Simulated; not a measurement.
# AcAs (WC type): from the first guess to the electronic structure, part 2 of 3

Task: find the zero-pressure cell of AcAs (WC type) and describe its electrons. The cell was built by placing the elements on the sites of a structure type; the runs don't test whether it is the stable form.

DFT PBE, scalar-relativistic, plane waves, PAW.

### Step 5. Volume 35.672 Å³/atom, shape and atoms relaxed (PBE, 6×6×4 mesh)

The input, input.yaml:

```yaml
crystal:
  lattice:
    - [4.4962079091, 0.0, 0.0]
    - [-2.2481039545, 3.8938302699, 0.0]
    - [0.0, 0.0, 4.0750179057]
  atoms:
    - { symbol: Ac, position: [0.0, 0.0, 0.0] }
    - { symbol: As, position: [0.6666666667, 0.3333333333, 0.5] }
basis:
  ecutwfc: 600
  ecutrho_ratio: 5
kpoints:
  mp_grid: { grid: [6, 6, 4] }
hamiltonian:
  xc: pbe
scf:
  occupations: { method: gaussian, width: 0.05 }
output:
  forces: true
  stress: true
  eigenvalues: true
relax:
  f_tol: 0.04
  max_steps: 40
  cell: { stress_tol: 0.4, fix: [volume] }
```

The run is started by

```
> dft run input.yaml --threads 2 --pin off --max-ram 3072MiB --backend cpu --events-out ev --progress --plain --runs-dir out
```

Output:

```text
Warning: RAYON_NUM_THREADS=2 ignored (pool sized by the plan → 2); use --threads N
Engine: dft, x86_64-unknown-linux-gnu
Pseudopotentials: kind: paw
Pseudopotential: Ac, paw, valence charge 21, recommended cutoff 590 eV (normal), Ac.paw
Pseudopotential: As, paw, valence charge 15, recommended cutoff 420 eV (normal), As.paw
Functional definition: PBE
  parameter kappa = 0.804
  parameter beta = 0.06672455060314922
  exchange = pbe_x(kappa = kappa, mu = beta*pi^2/3)
  correlation = pbe_c(beta = beta)
Crystal: 2 atoms, lattice volume = 71.343 Å³
Basis set: ecut = 600 eV, 2351 PW (Γ), exchange–correlation on 90×90×80 points (8 copies of the dense FFT grid, shifted against one another)
Bands: 22, of which v1, the nominal top of the filled ones, is band 18 counted from 1 (17 counted from 0)
Symmetry: 12 space group operations
Space group: P-6m2 (ITA 187), of the structure as read, at distance tolerance 4.1e-5 Å
k-points: 21 of 144 (time reversal used)
Non-local potential: Ac, projectors of the file, l = 0: 3, l = 1: 3, l = 2: 3, l = 3: 3
Non-local potential: As, projectors of the file, l = 0: 2, l = 1: 2, l = 2: 3, l = 3: 1
PAW form: soft (Blöchl's): semilocal exchange-correlation on the pseudo side does not see the compensation charge
PAW one-centre angular grid: Ac, 590 points (default); XC on 64 Gauss nodes
PAW one-centre angular grid: As, 590 points (default); XC on 64 Gauss nodes
Initial density: superposition of atomic densities (chi_scale 0.1, normalization cell, long waves kept (reshape's long-wave potential 0.00 eV rms))
Initial wavefunctions: pseudopotential atomic-orbital guess
Functional: x = pbe(κ = 0.804, μ = 0.2195149727645171), c = pbe(β = 0.06672455060314922)
SCF iter   1: F=—  HF=-20893.903771 eV  |F-HF|=—  |Δ(HF+E_count)|=         —  Δρ=4.37e-2  dr2=2.31e0  ethr=3.10e-3  ⟨swp⟩=11.0  Hψ=2972  notcnv=0
preconditioner: auto → Resta (q_TF=auto, 2.434 Å⁻¹)  ε∞=3.2  [insulator: Δε(μ)=0.115 eV  Ē_g=11.040 eV  σ=0.050 eV  W_gap=0.81  n_scr=20 (ndim 8)  ℏωp=16.4 eV  f_vac=0.000  D(μ)=0.69/eV (n_scr^D=0)  ε∞_Penn≈3.2]
SCF iter   2: F=—  HF=-20893.230466 eV  |F-HF|=—  |Δ(HF+E_count)|=   6.73e-1  Δρ=1.99e-2  dr2=3.38e-1  ethr=3.10e-3  ⟨swp⟩=3.8  Hψ=1148  notcnv=0
SCF iter   3: F=—  HF=-20893.128952 eV  |F-HF|=—  |Δ(HF+E_count)|=   1.02e-1  Δρ=9.64e-3  dr2=7.99e-2  ethr=9.39e-4  ⟨swp⟩=4.0  Hψ=865  notcnv=0
SCF iter   4: F=—  HF=-20893.117089 eV  |F-HF|=—  |Δ(HF+E_count)|=   1.19e-2  Δρ=1.93e-3  dr2=5.39e-3  ethr=2.22e-4  ⟨swp⟩=3.5  Hψ=869  notcnv=0
SCF iter   5: F=—  HF=-20893.117735 eV  |F-HF|=—  |Δ(HF+E_count)|=   6.47e-4  Δρ=9.04e-4  dr2=7.20e-4  ethr=1.50e-5  ⟨swp⟩=2.0  Hψ=727  notcnv=0
SCF iter   6: F=—  HF=-20893.118488 eV  |F-HF|=—  |Δ(HF+E_count)|=   7.53e-4  Δρ=1.51e-4  dr2=1.92e-5  ethr=2.00e-6  ⟨swp⟩=2.0  Hψ=616  notcnv=0
SCF iter   7: F=—  HF=-20893.118510 eV  |F-HF|=—  |Δ(HF+E_count)|=   2.18e-5  Δρ=4.37e-5  dr2=1.74e-6  ethr=5.34e-8  ⟨swp⟩=2.0  Hψ=716  notcnv=0
SCF iter   8: F=-20893.118512 eV  HF=-20893.118512 eV  |F-HF|=7.78e-9  |Δ(HF+E_count)|=   2.32e-6  Δρ=5.91e-6  dr2=2.58e-8  ethr=2.78e-10  ⟨swp⟩=8.0  Hψ=3098  notcnv=0
SCF 1 converged in 8 iterations: F = -20893.118512 eV  dr2 = 2.58e-8
relax step   1: F+E_penalty+E_count = -20893.11851208 eV  Δ(F+E_penalty+E_count) = +0.000e0 eV  max|allowed force component| = 3.816e-17 eV/Å  Δτ_max = 0.0000 Å  P = -2.899 GPa  Ω = 71.343 Å³  fix = [volume]  reactions: volume -2.899 GPa  (8 SCF iters, dr2 threshold 1.00e-7 eV, accepted)
[... 11 lines left out ...]
relax step   2: F+E_penalty+E_count = -20893.11868868 eV  Δ(F+E_penalty+E_count) = -1.766e-4 eV  max|allowed force component| = 1.156e-18 eV/Å  Δτ_max = 0.0000 Å  P = -3.042 GPa  Ω = 71.343 Å³  energy of the carried Pulay correction = -1.958e-7 eV  fix = [volume]  reactions: volume -3.042 GPa  (5 SCF iters, dr2 threshold 2.00e-7 eV, accepted)
[... 8 lines left out ...]
relax step   3: F+E_penalty+E_count = -20893.11974655 eV  Δ(F+E_penalty+E_count) = -1.058e-3 eV  max|allowed force component| = 5.089e-17 eV/Å  Δτ_max = 0.0000 Å  P = -2.973 GPa  Ω = 71.343 Å³  energy of the carried Pulay correction = -1.015e-7 eV  fix = [volume]  reactions: volume -2.973 GPa  (4 SCF iters, dr2 threshold 2.00e-7 eV, accepted)
[... 8 lines left out ...]
relax step   4: F+E_penalty+E_count = -20893.11974688 eV  Δ(F+E_penalty+E_count) = -3.252e-7 eV  max|allowed force component| = 5.782e-17 eV/Å  Δτ_max = 0.0000 Å  P = -2.973 GPa  Ω = 71.343 Å³  fix = [volume]  reactions: volume -2.973 GPa  stress off target by 2.37e-4 GPa on what of the cell is left free  SCF on the basis re-selected at this cell (its energy is not comparable with the rows above)  (4 SCF iters)
basis re-selected at this cell: Δ(F+E_penalty+E_count) = -3.252e-7 eV, ΔP = +0.000 GPa vs the last step (what re-selecting the basis moved, of the pressure what is left beyond the Pulay correction that the steps carried, after the strain that the cell walked since its last selection, with what the two solves' SCF thresholds leave and, on support functions, any second-order correction that the steps lacked; it is no measure of the basis error at this ecutwfc). This SCF's stress stands 2.37e-4 GPa from its target on what of the cell is left free (relax.cell.stress_tol is 4.00e-1 GPa) and its largest allowed force component is 5.78e-17 eV/Å (relax.f_tol is 4.00e-2 eV/Å): within both
SCF converged after 4 iterations
Free energy (F): -20893.119747 eV
Harris-Foulkes:  -20893.119747 eV  (|F-HF|=2.03e-7)
Internal energy: -20893.119736 eV  (E = F + TS)
E sigma→0 (E₀):  -20893.119742 eV
Entropy (-TS):   -0.000011 eV (-0.005 meV/atom)
Fermi energy:    10.450461 eV
--- Per-component energies (eV) ---
  E_band       = -901.871707
  E_kinetic    = 497.683564
  E_local      = -5344.446653  (includes V_loc(G=0)·N_el)
  E_nonlocal   = -40.058883
  E_hartree    = 2245.812196
  E_xc         = -696.721373
  E_vxc        = -301.167063  (∫ρ·V_xc dr)
  E_paw        = -13486.425654  (= ΣΔE_a)
  E_vpaw       = -205.507543  (= ΣTr[D̂ρ^β])
  E_aug_tail   = 0.000676  (compensation charges beyond the density's cutoff)
  E_ewald      = -4068.963608
  E_smearing   = -0.000011  (= −TS)
  E_closure    = 0.000000  (closes the sum)
  Σ components = -20893.119747   (vs F -20893.119747, Δ=0.00e0)
--- Forces (eV/Å), atoms counted from 1 ---
  atom   1  Ac     0.00000000     0.00000000     0.00000000
  atom   2  As    -0.00000000    -0.00000000     0.00000000
  max |Σ_I F_I| component: 1.06e-16 eV/Å
--- Stress (GPa, compression-positive) ---
       -2.973259      -0.000000       0.000000
       -0.000000      -2.973259       0.000000
        0.000000       0.000000      -2.972903
  P = ⅓ Tr σ = -2.9731 GPa (-29.731 kbar)
--- Band table (eV; the first three rows and the last of 21) ---
  k-point 0: bands = ["-64.2283", "-64.2283", "-64.2060", "-64.1978", "-64.1978", "-24.9731", "-23.7108", "-23.7108", "-23.7063", "-23.7062", "-23.7062", "-4.5669", "-4.5669", "-4.4051", "0.4835", "9.3758", "9.3758", "10.3143", "10.6367", "11.4828", "13.9991", "13.9991"]
  k-point 1: bands = ["-64.2283", "-64.2283", "-64.2059", "-64.1978", "-64.1978", "-24.9620", "-23.7109", "-23.7109", "-23.7062", "-23.7062", "-23.7058", "-4.7934", "-4.5335", "-4.5335", "1.0581", "8.1055", "9.5489", "9.5489", "12.1831", "12.5638", "12.5638", "12.6052"]
  k-point 2: bands = ["-64.2283", "-64.2283", "-64.2058", "-64.1979", "-64.1979", "-24.9508", "-23.7111", "-23.7111", "-23.7061", "-23.7061", "-23.7053", "-5.1276", "-4.4997", "-4.4997", "1.6764", "6.7951", "9.6804", "9.6804", "12.2467", "12.2467", "13.2827", "13.2827"]
  k-point 20: bands = ["-64.2282", "-64.2282", "-64.2058", "-64.1979", "-64.1979", "-24.9380", "-23.7112", "-23.7089", "-23.7060", "-23.7059", "-23.7052", "-4.9072", "-4.7865", "-4.7367", "1.1419", "7.7053", "8.4580", "10.1107", "12.1796", "13.3163", "14.1686", "14.6366"]
--- Relaxed structure (3 steps of the walk, 3 accepted, 1 SCFs on fresh bases) ---
  F+E_penalty+E_count = -20893.11974688 eV   max|allowed force component| = 5.782e-17 eV/Å   (the final SCF, on the basis selected at the relaxed cell)
  cell:  # Å, volume = 71.3433 Å³
    - [4.483249414917192, -2.8784313803142487e-11, 0.0]
    - [-2.241624707433668, 3.882607884834401, 0.0]
    - [0.0, 0.0, 4.0986090141874705]
  atoms:
    - { symbol: Ac, position: [-3.700743415524894e-17, -4.286625684880641e-34, 0.0] }
    - { symbol: As, position: [0.6666666666666665, 0.33333333333333337, 0.5] }
```

It took 10 s on 2 threads of Intel Xeon Platinum 8488C (Sapphire Rapids), shared host; peak memory 0.55 GiB.

How the relaxation went:

```tsv
step	energy from step 1 (meV/atom)	largest force component (eV/Å)	pressure (GPa)	volume (Å³/atom)
1	0.0	0.000	-2.90	35.672
2	-0.1	0.000	-3.04	35.672
3	-0.6	0.000	-2.97	35.672
4	-0.6	0.000	-2.97	35.672
```

Step 1 is the start. Step 4 repeats the geometry before it on a plane-wave basis chosen anew for the final cell, which leaves the energy as it was.

This gives: volume 35.672 Å³/atom, pressure -2.97 GPa, mesh gap 0.23 eV.

### Step 6. Stepping to 33.888 Å³/atom, shape and atoms relaxed (PBE, 6×6×4 mesh)

input.yaml, as its differences from that of step 5:

```diff
@@ -2,5 +2,5 @@
   lattice:
-    - [4.4962079091, 0.0, 0.0]
-    - [-2.2481039545, 3.8938302699, 0.0]
-    - [0.0, 0.0, 4.0750179057]
+    - [4.4072474542, 0.0, 0.0]
+    - [-2.2036237271, 3.8167882561, 0.0]
+    - [0.0, 0.0, 4.029127642]
   atoms:
```

The run is started by

```
> dft run input.yaml --threads 2 --pin off --max-ram 3072MiB --backend cpu --events-out ev --progress --plain --runs-dir out
```

Output (excerpt; [...] marks lines left out):

```text
Warning: RAYON_NUM_THREADS=2 ignored (pool sized by the plan → 2); use --threads N
[...]
[... 4 set-up lines as earlier in the session ...]
[...]
Crystal: 2 atoms, lattice volume = 67.776 Å³
[...]
--- Relaxed structure (3 steps of the walk, 3 accepted, 1 SCFs on fresh bases) ---
  F+E_penalty+E_count = -20893.16084527 eV   max|allowed force component| = 7.980e-17 eV/Å   (the final SCF, on the basis selected at the relaxed cell)
  cell:  # Å, volume = 67.7761 Å³
    - [4.398138277297225, -4.4412763537642324e-33, 0.0]
    - [-2.1990691386486123, 3.808899477496124, 0.0]
    - [0.0, 0.0, 4.045834731105842]
  atoms:
    - { symbol: Ac, position: [-3.700743415524894e-17, -8.073510250651534e-34, 0.0] }
    - { symbol: As, position: [0.6666666666666666, 0.33333333333333326, 0.5] }
```

Wall time 9.6 s (2 threads of Intel Xeon Platinum 8488C (Sapphire Rapids), shared host); peak memory 0.53 GiB.

How the relaxation went:

```tsv
step	energy from step 1 (meV/atom)	largest force component (eV/Å)	pressure (GPa)	volume (Å³/atom)
1	0.0	0.000	-0.55	33.888
2	0.0	0.000	-0.68	33.888
3	-0.3	0.000	-0.61	33.888
4	-0.3	0.000	-0.61	33.888
```

Step 1 is the start. Step 4 repeats the geometry before it on a plane-wave basis chosen anew for the final cell, which leaves the energy as it was.

Read off: volume 33.888 Å³/atom, pressure -0.61 GPa, mesh gap 0.18 eV.

### Step 7. Stepping to 33.497 Å³/atom, shape and atoms relaxed (PBE, 6×6×4 mesh)

input.yaml, as its differences from that of step 6:

```diff
@@ -2,5 +2,5 @@
   lattice:
-    - [4.4072474542, 0.0, 0.0]
-    - [-2.2036237271, 3.8167882561, 0.0]
-    - [0.0, 0.0, 4.029127642]
+    - [4.3811511112, 0.0, 0.0]
+    - [-2.1905755556, 3.7941881601, 0.0]
+    - [0.0, 0.0, 4.0302082859]
   atoms:
@@ -22,4 +22,4 @@
 relax:
-  f_tol: 0.04
+  f_tol: 0.01
   max_steps: 40
-  cell: { stress_tol: 0.4, fix: [volume] }
+  cell: { stress_tol: 0.1, fix: [volume] }
```

The run is started by

```
> dft run input.yaml --threads 2 --pin off --max-ram 3072MiB --backend cpu --events-out ev --progress --plain --runs-dir out
```

Output (excerpt; [...] marks lines left out):

```text
Warning: RAYON_NUM_THREADS=2 ignored (pool sized by the plan → 2); use --threads N
[...]
[... 4 set-up lines as earlier in the session ...]
[...]
Crystal: 2 atoms, lattice volume = 66.994 Å³
[...]
--- Relaxed structure (3 steps of the walk, 2 accepted, 1 SCFs on fresh bases) ---
  F+E_penalty+E_count = -20893.16237938 eV   max|allowed force component| = 7.980e-17 eV/Å   (the final SCF, on the basis selected at the relaxed cell)
  cell:  # Å, volume = 66.9938 Å³
    - [4.3789178052915885, 0.0, 0.0]
    - [-2.1894589026457942, 3.7922540604665156, 0.0]
    - [0.0, 0.0, 4.034320253089698]
  atoms:
    - { symbol: Ac, position: [-3.700743415524894e-17, 6.768000120591466e-35, 0.0] }
    - { symbol: As, position: [0.6666666666666667, 0.33333333333333337, 0.5] }
```

Run time: 9.1 s. Hardware: 2 threads of Intel Xeon Platinum 8488C (Sapphire Rapids), shared host; peak memory 0.53 GiB.

Step by step:

```tsv
step	energy from step 1 (meV/atom)	largest force component (eV/Å)	pressure (GPa)	volume (Å³/atom)
1	0.0	0.000	0.01	33.497
2	0.0	0.000	-0.02	33.497
3	0.0	0.000	-0.01	33.497
4	0.0	0.000	-0.01	33.497
```

Step 1 is the start. Step 2 was tried and not accepted. Step 4 repeats the geometry before it on a plane-wave basis chosen anew for the final cell, which leaves the energy as it was.

This gives: volume 33.497 Å³/atom, pressure -0.01 GPa, mesh gap 0.17 eV.

### Step 8. The same volume on a finer mesh, shape and atoms relaxed

input.yaml, as its differences from that of step 7:

```diff
@@ -2,5 +2,5 @@
   lattice:
-    - [4.3811511112, 0.0, 0.0]
-    - [-2.1905755556, 3.7941881601, 0.0]
-    - [0.0, 0.0, 4.0302082859]
+    - [4.3789178053, 0.0, 0.0]
+    - [-2.1894589026, 3.7922540605, 0.0]
+    - [0.0, 0.0, 4.0343202531]
   atoms:
@@ -12,3 +12,3 @@
 kpoints:
-  mp_grid: { grid: [6, 6, 4] }
+  mp_grid: { grid: [10, 10, 8] }
 hamiltonian:
```

The run is started by

```
> dft run input.yaml --threads 2 --pin off --max-ram 3072MiB --backend cpu --events-out ev --progress --plain --runs-dir out
```

Output (excerpt; [...] marks lines left out):

```text
Warning: RAYON_NUM_THREADS=2 ignored (pool sized by the plan → 2); use --threads N
[...]
[... 4 set-up lines as earlier in the session ...]
[...]
Crystal: 2 atoms, lattice volume = 66.994 Å³
[...]
--- Relaxed structure (3 steps of the walk, 3 accepted, 1 SCFs on fresh bases) ---
  F+E_penalty+E_count = -20893.19166722 eV   max|allowed force component| = 2.313e-17 eV/Å   (the final SCF, on the basis selected at the relaxed cell)
  cell:  # Å, volume = 66.9938 Å³
    - [4.3876458362416395, -2.8924915488198853e-11, 0.0]
    - [-2.1938229180957696, 3.799812757008739, 0.0]
    - [0.0, 0.0, 4.018285845941547]
  atoms:
    - { symbol: Ac, position: [-3.700743415524894e-17, 2.7085807555874826e-34, 0.0] }
    - { symbol: As, position: [0.6666666666666665, 0.3333333333333333, 0.5] }
```

Wall time 28 s (2 threads of Intel Xeon Platinum 8488C (Sapphire Rapids), shared host); peak memory 0.62 GiB.

Relaxation path:

```tsv
step	energy from step 1 (meV/atom)	largest force component (eV/Å)	pressure (GPa)	volume (Å³/atom)
1	0.0	0.000	-0.11	33.497
2	0.0	0.000	0.00	33.497
3	-0.3	0.000	-0.05	33.497
4	-0.3	0.000	-0.05	33.497
```

Step 1 is the start. Step 4 repeats the geometry before it on a plane-wave basis chosen anew for the final cell, which leaves the energy as it was. The run keeps the 12 symmetry operations that it found, so it can't reach a distortion that breaks them.

Read off: volume 33.497 Å³/atom, pressure -0.05 GPa, mesh gap 0.14 eV.

### Step 9. Next volume: 33.363 Å³/atom, shape and atoms relaxed

input.yaml, as its differences from that of step 8:

```diff
@@ -2,5 +2,5 @@
   lattice:
-    - [4.3789178053, 0.0, 0.0]
-    - [-2.1894589026, 3.7922540605, 0.0]
-    - [0.0, 0.0, 4.0343202531]
+    - [4.3817878242, 0.0, 0.0]
+    - [-2.1908939121, 3.7947395697, 0.0]
+    - [0.0, 0.0, 4.0129209719]
   atoms:
```

The run is started by

```
> dft run input.yaml --threads 2 --pin off --max-ram 3072MiB --backend cpu --events-out ev --progress --plain --runs-dir out
```

Output (excerpt; [...] marks lines left out):

```text
Warning: RAYON_NUM_THREADS=2 ignored (pool sized by the plan → 2); use --threads N
[...]
[... 4 set-up lines as earlier in the session ...]
[...]
Crystal: 2 atoms, lattice volume = 66.726 Å³
[...]
[... band rows left out ...]
[...]
--- Relaxed structure (1 steps of the walk, 1 accepted, 1 SCFs on fresh bases) ---
  F+E_penalty+E_count = -20893.19157420 eV   max|allowed force component| = 4.048e-17 eV/Å   (the final SCF, on the basis selected at the relaxed cell)
  cell:  # Å, volume = 66.7258 Å³
    - [4.38178782417082, 0.0, 0.0]
    - [-2.19089391208541, 3.794739569725271, 0.0]
    - [0.0, 0.0, 4.0129209719]
  atoms:
    - { symbol: Ac, position: [-3.700743415524895e-17, 0.0, 0.0] }
    - { symbol: As, position: [0.6666666666666667, 0.33333333333333337, 0.5] }
```

Run time: 15 s. Hardware: 2 threads of Intel Xeon Platinum 8488C (Sapphire Rapids), shared host; peak memory 0.61 GiB.

The steps of the relaxation:

```tsv
step	energy from step 1 (meV/atom)	largest force component (eV/Å)	pressure (GPa)	volume (Å³/atom)
1	0.0	0.000	0.17	33.363
2	0.0	0.000	0.17	33.363
```

Step 1 is the start. Step 2 repeats the geometry before it on a plane-wave basis chosen anew for the final cell, which leaves the energy as it was.

Result: volume 33.363 Å³/atom, pressure 0.17 GPa, mesh gap 0.14 eV.

### Step 10. Volume 33.464 Å³/atom, shape and atoms relaxed

input.yaml, as its differences from that of step 9:

```diff
@@ -2,5 +2,5 @@
   lattice:
-    - [4.3817878242, 0.0, 0.0]
-    - [-2.1908939121, 3.7947395697, 0.0]
-    - [0.0, 0.0, 4.0129209719]
+    - [4.3861968222, 0.0, 0.0]
+    - [-2.1930984111, 3.798557874, 0.0]
+    - [0.0, 0.0, 4.0169588124]
   atoms:
```

The run is started by

```
> dft run input.yaml --threads 2 --pin off --max-ram 3072MiB --backend cpu --events-out ev --progress --plain --runs-dir out
```

Output (excerpt; [...] marks lines left out):

```text
Warning: RAYON_NUM_THREADS=2 ignored (pool sized by the plan → 2); use --threads N
[...]
[... 4 set-up lines as earlier in the session ...]
[...]
Crystal: 2 atoms, lattice volume = 66.927 Å³
[...]
[... band rows left out ...]
[...]
--- Relaxed structure (1 steps of the walk, 1 accepted, 1 SCFs on fresh bases) ---
  F+E_penalty+E_count = -20893.19167855 eV   max|allowed force component| = 2.660e-17 eV/Å   (the final SCF, on the basis selected at the relaxed cell)
  cell:  # Å, volume = 66.9274 Å³
    - [4.386196822186273, 0.0, 0.0]
    - [-2.1930984110931364, 3.7985578740118884, 0.0]
    - [0.0, 0.0, 4.0169588124]
  atoms:
    - { symbol: Ac, position: [-3.700743415524895e-17, 0.0, 0.0] }
    - { symbol: As, position: [0.6666666666666666, 0.3333333333333333, 0.5000000000000001] }
```

Wall time 15 s (2 threads of Intel Xeon Platinum 8488C (Sapphire Rapids), shared host); peak memory 0.61 GiB.

Step by step:

```tsv
step	energy from step 1 (meV/atom)	largest force component (eV/Å)	pressure (GPa)	volume (Å³/atom)
1	0.0	0.000	0.00	33.464
2	0.0	0.000	0.00	33.464
```

Step 1 is the start. Step 2 repeats the geometry before it on a plane-wave basis chosen anew for the final cell, which leaves the energy as it was.

Result: volume 33.464 Å³/atom, pressure 0.00 GPa, gap on the mesh 0.14 eV.

### Step 11. The way to zero pressure

```tsv
step	level	mesh	relaxed	volume (Å³/atom)	pressure (GPa)
2	PBE	6×6×4	nothing	39.138	-6.55
3	PBE	6×6×4	shape, atoms	39.138	-6.09
4	PBE	6×6×4	shape, atoms	37.549	-4.84
5	PBE	6×6×4	shape, atoms	35.672	-2.97
6	PBE	6×6×4	shape, atoms	33.888	-0.61
7	PBE	6×6×4	shape, atoms	33.497	-0.01
8	PBE	10×10×8	shape, atoms	33.497	-0.05
9	PBE	10×10×8	shape, atoms	33.363	0.17
10	PBE	10×10×8	shape, atoms	33.464	0.00
```

The cell before and after:

| cell as typed | before | after | change |
| --- | --- | --- | --- |
| a (Å) | 4.524 | 4.386 | -3.1 % |
| b (Å) | 4.524 | 4.386 | -3.1 % |
| c (Å) | 4.416 | 4.017 | -9.0 % |
| volume (Å³/atom) | 39.138 | 33.464 | -14.5 % |
| shortest distance (Å) | 3.420 | 3.232 | -5.5 % |
| space group | P-6m2 | P-6m2 | same |

(Part 2 of 3 ends here.)
